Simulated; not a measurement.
# GaIr: what a guessed cell relaxes into

Where does this trial cell of GaIr go when cell and atoms are let free?

Method: DFT PBE, scalar-relativistic, plane waves, PAW.

## Step 1: The system as given

The structure is cubic, space group F-43m (No. 216). Conventional cell: a = 5.282 Å, b = 5.282 Å, c = 5.282 Å, α = 90.00°, β = 90.00°, γ = 90.00°. Around Ga (site symmetry -43m) lie 4 Ir at 2.29 Å. Around Ir (site symmetry -43m) lie 4 Ga at 2.29 Å.

As a file:

```cif
data_structure
_symmetry_space_group_name_H-M 'F-43m'
_symmetry_Int_Tables_number 216
_cell_length_a 5.2818
_cell_length_b 5.2818
_cell_length_c 5.2818
_cell_angle_alpha 90.000
_cell_angle_beta 90.000
_cell_angle_gamma 90.000
_cell_volume 147.35
loop_
_atom_site_label
_atom_site_type_symbol
_atom_site_symmetry_multiplicity
_atom_site_Wyckoff_symbol
_atom_site_fract_x
_atom_site_fract_y
_atom_site_fract_z
_atom_site_occupancy
Ga1 Ga 4 a 0.00000 0.00000 0.00000 1
Ir1 Ir 4 d 0.25000 0.25000 0.75000 1
```

The cell is invented: species swapped into a database cell of CdTe (F-43m, No. 216), with Ga on the Cd sites and Ir on the Te sites. Its size is a rough estimate.

## Step 2: Probe: one point on a coarse mesh

The input, input.yaml:

```yaml
crystal:
  lattice:
    - [0.0, 2.6409121, 2.6409121]
    - [2.6409121, 0.0, 2.6409121]
    - [2.6409121, 2.6409121, 0.0]
  atoms:
    - { symbol: Ga, position: [0.0, 0.0, 0.0] }
    - { symbol: Ir, position: [0.25, 0.25, 0.25] }
basis:
  ecutwfc: 420
kpoints:
  mp_grid: { grid: [6, 6, 6] }
hamiltonian:
  xc: pbe
scf:
  occupations: { method: gaussian, width: 0.1 }
  lower_state_search: "off"
output:
  forces: true
  stress: true
  eigenvalues: true
```

On the command line:

```console
$ dft run input.yaml --threads 1 --pin off --max-ram 2560MiB --backend cpu --events-out ev --progress --plain --runs-dir out
```

The log of the run, shortened:

```text
[...]
SCF converged after 7 iterations
Free energy (F): -15716.713966 eV
[...]
E sigma→0 (E₀):  -15716.712466 eV
Entropy (-TS):   -0.003000 eV (-1.500 meV/atom)
Fermi energy:    13.037589 eV
[...]
--- Forces (eV/Å), atoms counted from 1 ---
  atom   1  Ga     0.00000000    -0.00000000    -0.00000000
  atom   2  Ir    -0.00000000     0.00000000     0.00000000
[...]
--- Stress (GPa, compression-positive) ---
       25.278587       0.000000       0.000000
        0.000000      25.278587      -0.000000
        0.000000      -0.000000      25.278587
  P = ⅓ Tr σ = 25.2786 GPa (252.786 kbar)
--- Band table (eV; the first three rows and the last of 16) ---
  k-point 0: bands = ["-77.6390", "-34.6595", "-34.6595", "-34.6595", "-0.7910", "-0.7910", "-0.7910", "-0.7615", "-0.7615", "3.8331", "10.1297", "10.1297", "10.1297", "12.0441", "12.0441", "21.5484", "23.1738", "23.1738", "23.1738"]
[...]
```

Wall time 1.4 s (1 thread of Arm Neoverse V1, shared host); peak memory 0.28 GiB.

Read-out: pressure 25.3 GPa, largest force 0.00 eV/Å, gap on this mesh 0.07 eV. A cheap, loose relaxation comes first.

## Step 3: Coarse relaxation

input.yaml: that of step 2 with these lines changed.

```diff
@@ -21 +21,6 @@
   eigenvalues: true
+relax:
+  adjacent_minimum: "off"
+  f_tol: 0.04
+  max_steps: 70
+  cell: { stress_tol: 0.4 }
```

On the command line:

```console
$ dft run input.yaml --threads 1 --pin off --max-ram 2560MiB --backend cpu --events-out ev --progress --plain --runs-dir out
```

The log of the run:

```text
Warning: RAYON_NUM_THREADS=1 ignored (pool sized by the plan → 1); use --threads N
Engine: dft, aarch64-unknown-linux-gnu
Pseudopotentials: kind: paw
Pseudopotential: Ga, paw, valence charge 13, recommended cutoff 420 eV (normal), Ga.paw
Pseudopotential: Ir, paw, valence charge 17, recommended cutoff 420 eV (normal), Ir.paw
Functional definition: PBE
  parameter kappa = 0.804
  parameter beta = 0.06672455060314922
  exchange = pbe_x(kappa = kappa, mu = beta*pi^2/3)
  correlation = pbe_c(beta = beta)
Crystal: 2 atoms, lattice volume = 36.838 Å³
Basis set: ecut = 420 eV, 725 PW (Γ), exchange–correlation on 50×50×50 points (8 copies of the dense FFT grid, shifted against one another)
Bands: 19, of which v1, the nominal top of the filled ones, is band 15 counted from 1 (14 counted from 0)
Symmetry: 24 space group operations
Space group: F-43m (ITA 216), of the structure as read, at distance tolerance 3.3e-5 Å
k-points: 16 of 216 (time reversal used)
Non-local potential: Ga, projectors of the file, l = 0: 2, l = 1: 2, l = 2: 3, l = 3: 1
Non-local potential: Ir, projectors of the file, l = 0: 3, l = 1: 2, l = 2: 2, l = 3: 1
PAW form: soft (Blöchl's): semilocal exchange-correlation on the pseudo side does not see the compensation charge
PAW one-centre angular grid: Ga, 590 points (default); XC on 64 Gauss nodes
PAW one-centre angular grid: Ir, 590 points (default); XC on 64 Gauss nodes
Initial density: superposition of atomic densities (neutral atoms: chi_scale 0, normalization atom), corrected by the library's trained network
Initial wavefunctions: pseudopotential atomic-orbital guess
Functional: x = pbe(κ = 0.804, μ = 0.2195149727645171), c = pbe(β = 0.06672455060314922)
SCF iter   1: F=—  HF=-15716.714081 eV  |F-HF|=—  |Δ(HF+E_count)|=         —  Δρ=3.25e-3  dr2=4.44e-3  ethr=1.77e-3  ⟨swp⟩=5.3  Hψ=1331  notcnv=0
preconditioner: auto → Kerker (q_TF=auto, 2.637 Å⁻¹)  [metal: Δε(μ)=0.070 eV  Ē_g=13.279 eV  σ=0.100 eV  W_gap=0.34  n_scr=14 (ndim 8)  ℏωp=28.7 eV  f_vac=0.008  D(μ)=0.60/eV (n_scr^D=0)]
SCF iter   2: F=—  HF=-15716.714402 eV  |F-HF|=—  |Δ(HF+E_count)|=   3.22e-4  Δρ=1.62e-3  dr2=1.33e-3  ethr=1.48e-5  ⟨swp⟩=2.7  Hψ=610  notcnv=0
SCF iter   3: F=—  HF=-15716.714060 eV  |F-HF|=—  |Δ(HF+E_count)|=   3.43e-4  Δρ=7.81e-4  dr2=3.97e-4  ethr=4.42e-6  ⟨swp⟩=2.1  Hψ=460  notcnv=0
SCF iter   4: F=—  HF=-15716.713961 eV  |F-HF|=—  |Δ(HF+E_count)|=   9.83e-5  Δρ=3.95e-4  dr2=5.36e-5  ethr=1.32e-6  ⟨swp⟩=2.0  Hψ=458  notcnv=0
SCF iter   5: F=—  HF=-15716.713962 eV  |F-HF|=—  |Δ(HF+E_count)|=   4.84e-7  Δρ=1.82e-4  dr2=9.66e-6  ethr=1.79e-7  ⟨swp⟩=2.2  Hψ=469  notcnv=0
SCF iter   6: F=—  HF=-15716.713965 eV  |F-HF|=—  |Δ(HF+E_count)|=   3.54e-6  Δρ=3.59e-5  dr2=5.53e-7  ethr=3.22e-8  ⟨swp⟩=2.7  Hψ=471  notcnv=0
SCF iter   7: F=-15716.713966 eV  HF=-15716.713966 eV  |F-HF|=1.82e-8  |Δ(HF+E_count)|=   4.25e-7  Δρ=1.04e-5  dr2=4.03e-8  ethr=3.33e-10  ⟨swp⟩=5.0  Hψ=1307  notcnv=0
SCF 1 converged in 7 iterations: F = -15716.713966 eV  dr2 = 4.03e-8
relax step   1: F+E_penalty+E_count = -15716.71396572 eV  Δ(F+E_penalty+E_count) = +0.000e0 eV  max|allowed force component| = 3.701e-16 eV/Å  Δτ_max = 0.0000 Å  P = +25.279 GPa  Ω = 36.838 Å³  (7 SCF iters, dr2 threshold 1.00e-7 eV, accepted)
Crystal: 2 atoms, lattice volume = 42.492 Å³
Basis set: ecut = 420 eV, 869 PW (Γ), exchange–correlation on 50×50×50 points (8 copies of the dense FFT grid, shifted against one another)
Initial density: handed on by an earlier stage of this run
Initial wavefunctions: those handed on with the density
iter 1 solved again at ethr=5.01e-5 eV; its pass at ethr=3.10e-3 eV (dr2=1.50e-2 eV) is discarded
SCF iter   1: F=—  HF=-15717.167262 eV  |F-HF|=—  |Δ(HF+E_count)|=         —  Δρ=5.77e-3  dr2=1.50e-2  ethr=5.01e-5  ⟨swp⟩=1.9  Hψ=2104  notcnv=0
preconditioner: auto → Kerker (q_TF=auto, 2.575 Å⁻¹)  [metal: Δε(μ)=0.088 eV  Ē_g=12.423 eV  σ=0.100 eV  W_gap=0.43  n_scr=14 (ndim 8)  ℏωp=26.7 eV  f_vac=0.032  D(μ)=0.56/eV (n_scr^D=0)]
SCF iter   2: F=—  HF=-15717.166403 eV  |F-HF|=—  |Δ(HF+E_count)|=   8.59e-4  Δρ=3.76e-3  dr2=6.20e-3  ethr=4.99e-5  ⟨swp⟩=1.0  Hψ=304  notcnv=0
SCF iter   3: F=—  HF=-15717.166191 eV  |F-HF|=—  |Δ(HF+E_count)|=   2.13e-4  Δρ=1.21e-3  dr2=9.11e-4  ethr=2.07e-5  ⟨swp⟩=2.8  Hψ=481  notcnv=0
SCF iter   4: F=—  HF=-15717.166176 eV  |F-HF|=—  |Δ(HF+E_count)|=   1.47e-5  Δρ=5.75e-4  dr2=2.38e-4  ethr=3.04e-6  ⟨swp⟩=2.1  Hψ=420  notcnv=0
SCF iter   5: F=—  HF=-15717.166191 eV  |F-HF|=—  |Δ(HF+E_count)|=   1.51e-5  Δρ=3.26e-4  dr2=5.10e-5  ethr=7.95e-7  ⟨swp⟩=2.0  Hψ=478  notcnv=0
SCF iter   6: F=—  HF=-15717.166222 eV  |F-HF|=—  |Δ(HF+E_count)|=   3.08e-5  Δρ=8.28e-5  dr2=2.30e-6  ethr=1.70e-7  ⟨swp⟩=2.1  Hψ=449  notcnv=0
SCF iter   7: F=-15717.166226 eV  HF=-15717.166226 eV  |F-HF|=7.52e-8  |Δ(HF+E_count)|=   4.22e-6  Δρ=1.57e-5  dr2=1.09e-7  ethr=6.67e-10  ⟨swp⟩=5.1  Hψ=1630  notcnv=0
SCF 2 converged in 7 iterations: F = -15717.166226 eV  dr2 = 1.09e-7
relax step   2: F+E_penalty+E_count = -15717.16622607 eV  Δ(F+E_penalty+E_count) = -4.523e-1 eV  max|allowed force component| = 9.714e-17 eV/Å  Δτ_max = 0.0000 Å  P = +3.168 GPa  Ω = 42.492 Å³  energy of the carried Pulay correction = -2.211e-3 eV  (7 SCF iters, dr2 threshold 2.00e-7 eV, accepted)
Crystal: 2 atoms, lattice volume = 43.446 Å³
iter 1 solved again at ethr=9.91e-7 eV; its pass at ethr=3.10e-3 eV (dr2=2.97e-4 eV) is discarded
SCF iter   1: F=—  HF=-15717.177481 eV  |F-HF|=—  |Δ(HF+E_count)|=         —  Δρ=8.03e-4  dr2=2.43e-4  ethr=9.91e-7  ⟨swp⟩=2.1  Hψ=2010  notcnv=0
preconditioner: auto → Kerker (q_TF=auto, 2.565 Å⁻¹)  [metal: Δε(μ)=0.083 eV  Ē_g=12.310 eV  σ=0.100 eV  W_gap=0.40  n_scr=14 (ndim 8)  ℏωp=26.4 eV  f_vac=0.023  D(μ)=0.57/eV (n_scr^D=0)]
SCF iter   2: F=—  HF=-15717.177477 eV  |F-HF|=—  |Δ(HF+E_count)|=   4.37e-6  Δρ=5.34e-4  dr2=1.26e-4  ethr=8.11e-7  ⟨swp⟩=1.0  Hψ=304  notcnv=0
SCF iter   3: F=—  HF=-15717.177468 eV  |F-HF|=—  |Δ(HF+E_count)|=   8.42e-6  Δρ=1.71e-4  dr2=1.76e-5  ethr=4.20e-7  ⟨swp⟩=2.3  Hψ=448  notcnv=0
SCF iter   4: F=—  HF=-15717.177465 eV  |F-HF|=—  |Δ(HF+E_count)|=   3.30e-6  Δρ=7.89e-5  dr2=3.65e-6  ethr=5.88e-8  ⟨swp⟩=2.2  Hψ=446  notcnv=0
SCF iter   5: F=—  HF=-15717.177467 eV  |F-HF|=—  |Δ(HF+E_count)|=   2.26e-6  Δρ=2.51e-5  dr2=4.05e-7  ethr=1.22e-8  ⟨swp⟩=2.0  Hψ=466  notcnv=0
SCF iter   6: F=-15717.177467 eV  HF=-15717.177467 eV  |F-HF|=1.55e-8  |Δ(HF+E_count)|=   4.08e-7  Δρ=5.85e-6  dr2=9.49e-9  ethr=6.67e-10  ⟨swp⟩=6.1  Hψ=1426  notcnv=0
SCF 3 converged in 6 iterations: F = -15717.177467 eV  dr2 = 9.49e-9
relax step   3: F+E_penalty+E_count = -15717.17746748 eV  Δ(F+E_penalty+E_count) = -1.124e-2 eV  max|allowed force component| = 1.041e-16 eV/Å  Δτ_max = 0.0000 Å  P = +0.768 GPa  Ω = 43.446 Å³  energy of the carried Pulay correction = -2.554e-3 eV  (6 SCF iters, dr2 threshold 2.00e-7 eV, accepted)
Crystal: 2 atoms, lattice volume = 43.761 Å³
iter 1 solved again at ethr=1.84e-7 eV; its pass at ethr=3.10e-3 eV (dr2=5.51e-5 eV) is discarded
SCF iter   1: F=—  HF=-15717.178138 eV  |F-HF|=—  |Δ(HF+E_count)|=         —  Δρ=2.57e-4  dr2=2.45e-5  ethr=1.84e-7  ⟨swp⟩=3.0  Hψ=1953  notcnv=0
preconditioner: auto → Kerker (q_TF=auto, 2.562 Å⁻¹)  [metal: Δε(μ)=0.083 eV  Ē_g=12.276 eV  σ=0.100 eV  W_gap=0.40  n_scr=14 (ndim 8)  ℏωp=26.3 eV  f_vac=0.023  D(μ)=0.57/eV (n_scr^D=0)]
SCF iter   2: F=—  HF=-15717.178141 eV  |F-HF|=—  |Δ(HF+E_count)|=   3.15e-6  Δρ=1.73e-4  dr2=1.29e-5  ethr=8.16e-8  ⟨swp⟩=1.0  Hψ=304  notcnv=0
SCF iter   3: F=—  HF=-15717.178142 eV  |F-HF|=—  |Δ(HF+E_count)|=   3.10e-7  Δρ=6.95e-5  dr2=2.66e-6  ethr=4.31e-8  ⟨swp⟩=2.1  Hψ=414  notcnv=0
SCF iter   4: F=—  HF=-15717.178140 eV  |F-HF|=—  |Δ(HF+E_count)|=   1.32e-6  Δρ=2.99e-5  dr2=5.12e-7  ethr=8.87e-9  ⟨swp⟩=2.8  Hψ=523  notcnv=0
SCF iter   5: F=-15717.178141 eV  HF=-15717.178140 eV  |F-HF|=2.88e-8  |Δ(HF+E_count)|=   3.17e-7  Δρ=8.38e-6  dr2=2.84e-8  ethr=6.67e-10  ⟨swp⟩=6.1  Hψ=1401  notcnv=0
SCF 4 converged in 5 iterations: F = -15717.178141 eV  dr2 = 2.84e-8
relax step   4: F+E_penalty+E_count = -15717.17814053 eV  Δ(F+E_penalty+E_count) = -6.730e-4 eV  max|allowed force component| = 1.365e-16 eV/Å  Δτ_max = 0.0000 Å  P = +0.036 GPa  Ω = 43.761 Å³  energy of the carried Pulay correction = -2.665e-3 eV  (5 SCF iters, dr2 threshold 2.00e-7 eV, accepted)
Basis set: ecut = 420 eV, 869 PW (Γ), exchange–correlation on 54×54×54 points (8 copies of the dense FFT grid, shifted against one another)
Initial wavefunctions: pseudopotential atomic-orbital guess (no wavefunctions were taken with the density)
iter 1 solved again at ethr=3.39e-7 eV; its pass at ethr=3.10e-3 eV (dr2=1.02e-4 eV) is discarded
SCF iter   1: F=—  HF=-15717.171527 eV  |F-HF|=—  |Δ(HF+E_count)|=         —  Δρ=1.55e-3  dr2=3.74e-5  ethr=3.39e-7  ⟨swp⟩=3.0  Hψ=2049  notcnv=0
preconditioner: auto → Kerker (q_TF=auto, 2.562 Å⁻¹)  [metal: Δε(μ)=0.083 eV  Ē_g=12.280 eV  σ=0.100 eV  W_gap=0.40  n_scr=14 (ndim 8)  ℏωp=26.3 eV  f_vac=0.022  D(μ)=0.57/eV (n_scr^D=0)]
SCF iter   2: F=—  HF=-15717.178953 eV  |F-HF|=—  |Δ(HF+E_count)|=   7.43e-3  Δρ=7.89e-4  dr2=9.38e-6  ethr=1.25e-7  ⟨swp⟩=2.0  Hψ=390  notcnv=0
SCF iter   3: F=—  HF=-15717.181133 eV  |F-HF|=—  |Δ(HF+E_count)|=   2.18e-3  Δρ=2.91e-4  dr2=1.37e-6  ethr=3.13e-8  ⟨swp⟩=2.0  Hψ=368  notcnv=0
SCF iter   4: F=—  HF=-15717.181473 eV  |F-HF|=—  |Δ(HF+E_count)|=   3.40e-4  Δρ=1.45e-5  dr2=6.79e-8  ethr=4.56e-9  ⟨swp⟩=2.8  Hψ=491  notcnv=0
SCF iter   5: F=—  HF=-15717.181474 eV  |F-HF|=—  |Δ(HF+E_count)|=   2.55e-7  Δρ=1.03e-5  dr2=4.63e-8  ethr=2.26e-10  ⟨swp⟩=2.1  Hψ=440  notcnv=0
SCF iter   6: F=—  HF=-15717.181473 eV  |F-HF|=—  |Δ(HF+E_count)|=   1.72e-8  Δρ=4.56e-6  dr2=1.95e-8  ethr=1.54e-10  ⟨swp⟩=2.0  Hψ=401  notcnv=0
SCF iter   7: F=—  HF=-15717.181474 eV  |F-HF|=—  |Δ(HF+E_count)|=   5.40e-9  Δρ=1.32e-6  dr2=1.48e-9  ethr=6.51e-11  ⟨swp⟩=2.0  Hψ=388  notcnv=0
SCF iter   8: F=-15717.181474 eV  HF=-15717.181474 eV  |F-HF|=3.64e-12  |Δ(HF+E_count)|=  2.18e-10  Δρ=2.76e-7  dr2=6.14e-11  ethr=4.27e-12  ⟨swp⟩=4.0  Hψ=936  notcnv=0
SCF 5 converged in 8 iterations: F = -15717.181474 eV  dr2 = 6.14e-11
relax step   5: F+E_penalty+E_count = -15717.18147350 eV  Δ(F+E_penalty+E_count) = -3.333e-3 eV  max|allowed force component| = 1.133e-16 eV/Å  Δτ_max = 0.0000 Å  P = +0.139 GPa  Ω = 43.761 Å³  stress off target by 1.39e-1 GPa  SCF on the basis re-selected at this cell (its energy is not comparable with the rows above)  (8 SCF iters)
basis re-selected at this cell: Δ(F+E_penalty+E_count) = -3.333e-3 eV, ΔP = +0.104 GPa vs the last step (what re-selecting the basis moved, of the pressure what is left beyond the Pulay correction that the steps carried, after the strain that the cell walked since its last selection, with what the two solves' SCF thresholds leave and, on support functions, any second-order correction that the steps lacked; it is no measure of the basis error at this ecutwfc). The dense FFT grid was sized anew with the basis: this SCF ran on 27×27×27 points, the steps before it on 25×25×25, so part of this shift can come from that change (see relax.cell in the input reference). This SCF's stress stands 1.39e-1 GPa from its target on what of the cell is left free (relax.cell.stress_tol is 4.00e-1 GPa) and its largest allowed force component is 1.13e-16 eV/Å (relax.f_tol is 4.00e-2 eV/Å): within both
SCF converged after 8 iterations
Free energy (F): -15717.181474 eV
Harris-Foulkes:  -15717.181474 eV  (|F-HF|=3.64e-12)
Internal energy: -15717.178607 eV  (E = F + TS)
E sigma→0 (E₀):  -15717.180040 eV
Entropy (-TS):   -0.002866 eV (-1.433 meV/atom)
Fermi energy:    10.070360 eV
--- Per-component energies (eV) ---
  E_band       = -325.513769
  E_kinetic    = 739.978156
  E_local      = -3933.338019  (includes V_loc(G=0)·N_el)
  E_nonlocal   = 499.194928
  E_hartree    = 1682.880532
  E_xc         = -335.637591
  E_vxc        = -355.893575  (∫ρ·V_xc dr)
  E_paw        = -11211.341503  (= ΣΔE_a)
  E_vpaw       = -641.216602  (= ΣTr[D̂ρ^β])
  E_aug_tail   = -0.000058  (compensation charges beyond the density's cutoff)
  E_ewald      = -3158.915052
  E_smearing   = -0.002866  (= −TS)
  E_closure    = 0.000000  (closes the sum)
  Σ components = -15717.181474   (vs F -15717.181474, Δ=0.00e0)
--- Forces (eV/Å), atoms counted from 1 ---
  atom   1  Ga    -0.00000000    -0.00000000    -0.00000000
  atom   2  Ir     0.00000000     0.00000000     0.00000000
  max |Σ_I F_I| component: 1.25e-16 eV/Å
--- Stress (GPa, compression-positive) ---
        0.139056       0.000000       0.000000
        0.000000       0.139056       0.000000
        0.000000      -0.000000       0.139056
  P = ⅓ Tr σ = 0.1391 GPa (1.391 kbar)
--- Band table (eV; the first three rows and the last of 16) ---
  k-point 0: bands = ["-80.3846", "-37.3462", "-37.3462", "-37.3462", "-3.4920", "-3.4920", "-3.4920", "-3.4587", "-3.4587", "1.9950", "7.8393", "7.8393", "7.8393", "9.3937", "9.3937", "17.6253", "19.3552", "19.3552", "19.3552"]
  k-point 1: bands = ["-80.3846", "-37.3483", "-37.3465", "-37.3465", "-3.4990", "-3.4953", "-3.4953", "-3.4531", "-3.4531", "2.3843", "7.6622", "7.9636", "7.9636", "9.3546", "9.3546", "15.5388", "18.0725", "18.0725", "18.1971"]
  k-point 2: bands = ["-80.3845", "-37.3527", "-37.3472", "-37.3472", "-3.5140", "-3.4961", "-3.4961", "-3.4475", "-3.4475", "3.3490", "7.4789", "8.1210", "8.1210", "9.4523", "9.4523", "11.9393", "16.6483", "16.6483", "18.1280"]
  k-point 15: bands = ["-80.3845", "-37.3535", "-37.3507", "-37.3494", "-3.5282", "-3.5025", "-3.4998", "-3.4498", "-3.4294", "4.8514", "7.1318", "8.5942", "8.7679", "9.5665", "9.9969", "10.5369", "11.9748", "13.1506", "20.0052"]
--- Relaxed structure (4 steps of the walk, 4 accepted, 1 SCFs on fresh bases) ---
  F+E_penalty+E_count = -15717.18147350 eV   max|allowed force component| = 1.133e-16 eV/Å   (the final SCF, on the basis selected at the relaxed cell)
  cell:  # Å, volume = 43.7609 Å³
    - [-2.3948248554609275e-33, 2.7969551031255624, 2.7969551031255624]
    - [2.7969551031255624, 5.095372032895576e-35, 2.7969551031255624]
    - [2.7969551031255624, 2.7969551031255624, 8.152595252632945e-34]
  atoms:
    - { symbol: Ga, position: [-3.342473576373417e-34, 2.917067848471346e-34, 2.4308898737261217e-34] }
    - { symbol: Ir, position: [0.24999999999999997, 0.24999999999999997, 0.24999999999999997] }
```

Wall time 7.8 s (1 thread of Arm Neoverse V1, shared host); peak memory 0.3 GiB.

The steps of the relaxation:

```
step  E - E(step 1) (eV/cell)  largest force component (eV/Å)  pressure (GPa)  volume (Å³)
   1                   0.0000                          0.0000           25.28        36.84
   2                  -0.4523                          0.0000            3.17        42.49
   3                  -0.4635                          0.0000            0.77        43.45
   4                  -0.4642                          0.0000            0.04        43.76
   5                  -0.4675                          0.0000            0.14        43.76
```

Step 1 is the start. Step 5 repeats the geometry before it on a plane-wave basis chosen anew for that cell, so its energy need not be comparable with the rows above.

Lengths and angles in the start's conventional setting:

|  | before | after | change |
| --- | --- | --- | --- |
| a (Å) | 5.282 | 5.594 | +5.9 % |
| b (Å) | 5.282 | 5.594 | +5.9 % |
| c (Å) | 5.282 | 5.594 | +5.9 % |
| volume (Å³/atom) | 18.42 | 21.88 | +18.8 % |
| shortest distance (Å) | 2.287 | 2.422 | +5.9 % |
| space group (0.01 Å) | F-43m | F-43m | same |

Forces and stress were held to the start's 24 operations: a distortion of lower symmetry was not tested.

(Continued in part 2 of 2.)
